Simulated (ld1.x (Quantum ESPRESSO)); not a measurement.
# Pseudopotential generation for samarium: TM, PBE

Aim: build the potential from the settings below, then test how well it stands in for the atom: other configurations, scattering, ghost states and the plane-wave cutoff that it needs.

Program: ld1.x (Quantum ESPRESSO) 7.5. Reference atom: PBE, scalar-relativistic, spherical and spin-unpolarised. All values are calculated.

**1. Settings**

The settings as typed:

```
element                 : samarium (Sm, Z = 62)
type                    : norm-conserving Troullier–Martins (Kleinman–Bylander form)
frozen core             : [Xe]
valence charge          : 8
reference configuration : 4f6 5d0 6s0 6p0 (charge +2)
partial waves           : 6s (bound, empty): rc 2.65 bohr; 6p (bound, empty): rc 3.65 bohr; 4f (bound): rc 1.10 bohr; 5d (bound, empty): rc 2.15 bohr
local potential         : the d channel
core correction         : a·sin(br)/r model core, default radius (core density twice the valence density)
```

The outer shells as boxes (Hund's rule for the drawing; the calculation is spin-unpolarised):

```
[Xe] core
4f [↑ ][↑ ][↑ ][↑ ][↑ ][↑ ][  ]
5d [  ][  ][  ][  ][  ]
6s [  ]
6p [  ][  ][  ]
```

An earlier all-electron run gives the scale for the radii.

All-electron outer shells of the reference configuration (PBE, scalar-relativistic, ld1.x):

| shell | level (eV) | outermost node (bohr) | outermost maximum (bohr) |
| --- | --- | --- | --- |
| 5s | -56.65 | 0.69 | 1.27 |
| 5p | -36.53 | 0.74 | 1.43 |
| 4f | -15.71 | – | 0.61 |
| 6s | -13.78 | 1.68 | 3.23 |
| 5d | -13.62 | 0.83 | 2.03 |
| 6p | -9.81 | 1.98 | 3.90 |

**2. The generation run**

File Sm.in:

```
 &input
   title='Sm', zed=62., rel=1, dft='PBE', iswitch=3,
   config='[Xe] 4f6 5d0 6s0 6p0',
   nld=4, rlderiv=3.95, eminld=-3.0, emaxld=5.0, deld=0.02
 /
 &inputp
   pseudotype=2, tm=.true., lloc=2,
   nlcc=.true.,
   file_pseudopw='Sm.UPF', file_wfcaegen='ae.wfc', file_wfcncgen='nc.wfc', file_beta='beta', file_chi='chi'
 /
4
6S  1  0   0.00   0.00  2.65  2.65  0.0
6P  2  1   0.00   0.00  3.65  3.65  0.0
4F  4  3   6.00   0.00  1.10  1.10  0.0
5D  3  2   0.00   0.00  2.15  2.15  0.0
 &test
   configts(1)='4f6 5d0 6s0 6p0'
 /
```

On the command line:

```
ld1.x < Sm.in > Sm.out
```

What the program wrote to Sm.out (without the banner and most projector matrices):

```text
     Program LD1 v.7.5
     --------------------------- All-electron run ----------------------------

     Sm
     scalar relativistic calculation

     atomic number is 62.00
     dft =PBE   lsd =0 sic =0 latt =0  beta=0.20 tr2=1.0E-14
     Exchange-correlation= PBE
                           (   1   4   3   4   0   0   0)
     mesh =1259 r(mesh) =  99.27220 a.u. xmin = -7.00 dx = 0.01250
     1 Ry =  13.60569312 eV, c = 137.03599908

     n l     nl                  e(Ry)          e(Ha)          e(eV)
     1 0     1S 1( 2.00)     -3431.9157     -1715.9578    -46693.5916
     2 0     2S 1( 2.00)      -561.6199      -280.8100     -7641.2280
     2 1     2P 1( 6.00)      -501.0593      -250.5296     -6817.2589
     3 0     3S 1( 2.00)      -123.8033       -61.9016     -1684.4291
     3 1     3P 1( 6.00)      -104.8746       -52.4373     -1426.8914
     4 0     4S 1( 2.00)       -25.3783       -12.6891      -345.2889
     4 1     4P 1( 6.00)       -19.1600        -9.5800      -260.6850
     3 2     3D 1(10.00)       -79.2629       -39.6314     -1078.4264
     5 0     5S 1( 2.00)        -4.1634        -2.0817       -56.6455
     5 1     5P 1( 6.00)        -2.6850        -1.3425       -36.5317
     4 2     4D 1(10.00)       -10.4393        -5.2196      -142.0332
     4 3     4F 1( 6.00)        -1.1547        -0.5773       -15.7104
     5 2     5D 1( 0.00)        -1.0011        -0.5006       -13.6208
     6 0     6S 1( 0.00)        -1.0128        -0.5064       -13.7796
     6 1     6P 1( 0.00)        -0.7209        -0.3604        -9.8079

     final scf error:  5.8E-15 reached in  33 iterations

     Etot =  -20853.180749 Ry,  -10426.590375 Ha, -283721.977913 eV

     Ekin =   22292.504341 Ry,   11146.252170 Ha,  303304.973003 eV
     Encl =  -50708.703228 Ry,  -25354.351614 Ha, -689927.054780 eV
     Eh   =    8032.966799 Ry,    4016.483400 Ha,  109294.081136 eV
     Exc  =    -469.948662 Ry,    -234.974331 Ha,   -6393.977273 eV

     normalization and overlap integrals

     s(1S/1S) =  1.000000  <r> =   0.0227  <r2> =    0.0007  r(max) =   0.0144
     s(2S/2S) =  1.000000  <r> =   0.0970  <r2> =    0.0111  r(max) =   0.0819
     s(2P/2P) =  1.000000  <r> =   0.0855  <r2> =    0.0089  r(max) =   0.0662
     s(3S/3S) =  1.000000  <r> =   0.2549  <r2> =    0.0742  r(max) =   0.2341
     s(3P/3P) =  1.000000  <r> =   0.2533  <r2> =    0.0743  r(max) =   0.2283
     s(4S/4S) =  1.000000  <r> =   0.5792  <r2> =    0.3785  r(max) =   0.5408
     s(4P/4P) =  1.000000  <r> =   0.6133  <r2> =    0.4278  r(max) =   0.5615
     s(3D/3D) =  1.000000  <r> =   0.2310  <r2> =    0.0627  r(max) =   0.1869
     s(5S/5S) =  1.000000  <r> =   1.4079  <r2> =    2.2291  r(max) =   1.2654
     s(5P/5P) =  1.000000  <r> =   1.6470  <r2> =    3.0760  r(max) =   1.4339
     s(4D/4D) =  1.000000  <r> =   0.6709  <r2> =    0.5224  r(max) =   0.5903
     s(4F/4F) =  1.000000  <r> =   0.9929  <r2> =    1.3363  r(max) =   0.6129
     s(5D/5D) =  1.000000  <r> =   2.5461  <r2> =    7.5554  r(max) =   2.0347
     s(6S/6S) =  1.000000  <r> =   3.5596  <r2> =   14.1340  r(max) =   3.2312
     s(6P/6P) =  1.000000  <r> =   4.3264  <r2> =   20.9343  r(max) =   3.8976

     ------------------------ End of All-electron run ------------------------

     --------------------- Generating NC pseudopotential ---------------------

      Generating local pot.: lloc=2, matching radius rcloc =   2.1500

      Computing core charge for nlcc:

       r > 3.66 : true rho core
       r < 3.66 : rho core = a sin(br)/r    a=   0.07  b=   0.78

      Integrated core pseudo-charge :   0.40

      Wfc   6S  rcut= 2.646  Using Troullier-Martins method

      Wfc   6P  rcut= 3.661  Using Troullier-Martins method

      Wfc   4F  rcut= 1.103  Using Troullier-Martins method

     ------------------- End of pseudopotential generation -------------------

     [... the all-electron block is printed once more ...]


     Computing logarithmic derivative in   3.97147
     Computing logarithmic derivative in   3.97147
     Computing the partial wave expansion
     R is outside the sphere for l=    0 j= 0.00
     R is outside the sphere for l=    1 j= 0.00
       no projector for channel:   2
     R is outside the sphere for l=    3 j= 0.00

     ---------------------- Testing the pseudopotential ----------------------

     Sm
     scalar relativistic calculation

     atomic number is 62.00   valence charge is  8.00
     dft =PBE   lsd =0 sic =0 latt =0  beta=0.20 tr2=1.0E-14
     mesh =1259 r(mesh) =  99.27220 xmin = -7.00 dx = 0.01250

     n l     nl             e AE (Ry)        e PS (Ry)    De AE-PS (Ry)
     4 3     4F   1( 6.00)       -1.15469       -1.15463       -0.00006
     3 2     5D   1( 0.00)       -1.00111       -1.00111       -0.00000
     1 0     6S   1( 0.00)       -1.01278       -1.01278       -0.00000
     2 1     6P   1( 0.00)       -0.72086       -0.72086       -0.00000

     eps = 7.4E-15  iter =  5

     Etot =  -20853.180749 Ry,  -10426.590375 Ha, -283721.977913 eV
     Etotps =   -38.384800 Ry,     -19.192400 Ha,    -522.251816 eV

     Ekin =     163.875814 Ry,      81.937907 Ha,    2229.644037 eV
     Encl =     -93.811274 Ry,     -46.905637 Ha,   -1276.367410 eV
     Ehrt =      33.666468 Ry,      16.833234 Ha,     458.055634 eV
     Ecxc =      -8.422219 Ry,      -4.211110 Ha,    -114.590129 eV
     (Ecc =      -0.099646 Ry,      -0.049823 Ha,      -1.355755 eV)
     Epseu=    -133.693589 Ry,     -66.846795 Ha,   -1818.993947 eV

     ---------------------- End of pseudopotential test ----------------------
```

Run time: 2.7 s. Hardware: 1 thread of Neoverse-V1, shared host. (Generation and the later configuration tests together.)

All-electron and pseudo partial waves u(r) = r·R(r), from the program's wave files:

```tsv
r (bohr)	6p AE	6p PS
0.182	-0.1133	0.0023
0.365	0.1069	0.0091
0.548	0.1479	0.0202
0.730	-0.0107	0.0354
0.912	-0.1739	0.0542
1.095	-0.2683	0.0764
1.277	-0.2887	0.1014
1.460	-0.2524	0.1291
1.642	-0.1797	0.1591
1.825	-0.0864	0.1918
2.007	0.0142	0.2270
2.190	0.1145	0.2653
2.372	0.2082	0.3062
2.555	0.2929	0.3500
2.738	0.3664	0.3951
2.920	0.4277	0.4395
3.102	0.4770	0.4805
3.285	0.5149	0.5155
3.468	0.5418	0.5418
3.650	0.5584	0.5584
3.832	0.5661	0.5661
4.015	0.5659	0.5659
4.198	0.5590	0.5590
4.380	0.5467	0.5467
4.562	0.5300	0.5300
4.745	0.5099	0.5099
```

(Continued in part 2 of 2.)
